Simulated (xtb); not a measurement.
# GFN2-xTB (hess scc accuracy 1) run of C2H11AsGe2 (SMILES [CH3][GeH2][As](C)[GeH3])

Aim: the harmonic vibrations of C2H11AsGe2. 

The results are computed with xtb 6.7.1.

7 further runs of the same task are left out: 7 set aside as unsound or not needed.

### 1 The structure to begin with

C2H11AsGe2 has 16 atoms, charge 0, and is taken as a singlet. SMILES: `[CH3][GeH2][As](C)[GeH3]`. Geometry: optimised at GFN2-xTB. This is one conformer, not always the lowest.

Bond lengths: C1–Ge2 1.981 Å, Ge2–As3 2.415 Å, As3–C4 1.991 Å, As3–Ge5 2.394 Å, C1–H6 1.088 Å, C1–H7 1.086 Å, C1–H8 1.088 Å, Ge2–H9 1.518 Å, Ge2–H10 1.523 Å, C4–H11 1.090 Å, C4–H12 1.088 Å, C4–H13 1.090 Å, Ge5–H14 1.514 Å, Ge5–H15 1.511 Å, Ge5–H16 1.506 Å. Some angles: C1–Ge2–As3 116.5°, Ge2–As3–C4 95.9°, Ge2–As3–Ge5 93.0°, C4–As3–Ge5 95.5°, C1–Ge2–H9 107.2°, C1–Ge2–H10 106.6°, As3–Ge2–H9 112.7°, As3–Ge2–H10 110.7°, Ge2–C1–H6 110.9°, Ge2–C1–H7 110.3°.

### 2 Vibrational wavenumbers at GFN2-xTB (hess scc accuracy 1)

detailed.inp

```
$hess
   sccacc=1
$end
```

input.xyz

```xyz
16

C      0.55681500     1.67589800    -1.15744700
Ge     1.23960700     1.00757800     0.57800200
As     0.48383300    -1.18193900     1.26029100
C      0.46552500    -1.97223300    -0.56699000
Ge    -1.81851900    -0.52775900     1.25107600
H      0.88863000     1.04137700    -1.97594500
H      0.92079600     2.68202200    -1.34275900
H     -0.53060300     1.70032700    -1.16188000
H      0.94941100     2.07690300     1.61493300
H      2.75975800     1.05042900     0.49238500
H     -0.00250200    -2.95588000    -0.53587000
H     -0.07832600    -1.35498700    -1.27961200
H      1.48837800    -2.09790800    -0.92142800
H     -2.38132300    -0.13356700    -0.09771000
H     -2.75046300    -1.63218100     1.69287700
H     -2.19101800     0.62192000     2.15007800
```

On the command line:

```bash
$ xtb input.xyz --gfn 2 --hess -I detailed.inp | tee input.out
```

The log of the run:

```text
* xtb version 6.7.1
[...]
          :  # basis functions                  49          :
[...]
          :  # electrons                        32          :
[...]
          :  Hamiltonian                  GFN2-xTB          :
[...]
          :  net charge                          0          :
          :  unpaired electrons                  0          :
[...]
   *** convergence criteria satisfied after 14 iterations ***
[...]
         ::                     SUMMARY                     ::
         :::::::::::::::::::::::::::::::::::::::::::::::::::::
         :: total energy             -16.107333472126 Eh    ::
         :: gradient norm              0.000121485193 Eh/a0 ::
         :: HOMO-LUMO gap              5.228506277610 eV    ::
         ::.................................................::
         :: SCC energy               -16.254348824397 Eh    ::
         :: -> isotropic ES           -0.002638983128 Eh    ::
         :: -> anisotropic ES          0.002559173099 Eh    ::
         :: -> anisotropic XC          0.006822589496 Eh    ::
         :: -> dispersion             -0.012730035027 Eh    ::
         :: repulsion energy           0.147015352271 Eh    ::
         :: add. restraining           0.000000000000 Eh    ::
         :: total charge               0.000000000000 e     ::
         :::::::::::::::::::::::::::::::::::::::::::::::::::::
[...]
        16        2.0000           -0.3776652             -10.2768 (HOMO)
        17                         -0.1855211              -5.0483 (LUMO)
[...]
     #   Z          covCN         q      C6AA      α(0)
     1   6 C        3.660    -0.146    23.640     6.977
     2  32 Ge       3.704     0.111   169.641    23.386
     3  33 As       2.793     0.091   211.791    26.677
     4   6 C        3.691    -0.139    23.389     6.921
     5  32 Ge       3.763     0.092   169.909    23.397
     6   1 H        0.925     0.039     2.468     2.457
     7   1 H        0.925     0.042     2.423     2.434
     8   1 H        0.925     0.039     2.458     2.452
     9   1 H        0.934    -0.050     4.095     3.164
    10   1 H        0.932    -0.060     4.332     3.254
    11   1 H        0.925     0.042     2.420     2.433
    12   1 H        0.925     0.045     2.389     2.417
    13   1 H        0.925     0.043     2.415     2.430
    14   1 H        0.935    -0.049     4.064     3.152
[...]
molecular dipole:
                 x           y           z       tot (Debye)
 q only:        0.243      -0.318      -0.088
   full:        0.110      -0.237      -0.752       2.023
molecular quadrupole (traceless):
[...]
          | TOTAL ENERGY              -16.107333472172 Eh   |
          | TOTAL ENTHALPY            -15.986417892369 Eh   |
          | TOTAL FREE ENERGY         -16.038323277538 Eh   |
          | GRADIENT NORM               0.000121539031 Eh/α |
[...]
```

Standard error:

```text
normal termination of xtb
```

Wall time 2.3 s (1 thread of Intel Xeon at 2.50GHz (Skylake/Cascade Lake), shared host).

### 3 Outcome

At GFN2-xTB (hess scc accuracy 1):

| quantity | value |
| --- | --- |
| total energy | -16.10733 Eh |
| dipole moment | 2.02 D |
| HOMO energy | -10.28 eV |
| LUMO energy | -5.05 eV |
| HOMO–LUMO gap | 5.23 eV |
| dispersion energy | -33.42 kJ/mol |
| mean polarisability (D4 model) | 117.9 bohr³ |
| lowest harmonic wavenumber | 26 cm⁻¹ |
| highest harmonic wavenumber | 3024 cm⁻¹ |
| zero-point energy | 283.8 kJ/mol |

In words: All 42 modes are real, though the softest (26 cm⁻¹) is within numerical noise. Mulliken charges run from -0.15 on C1 to +0.11 on Ge2.
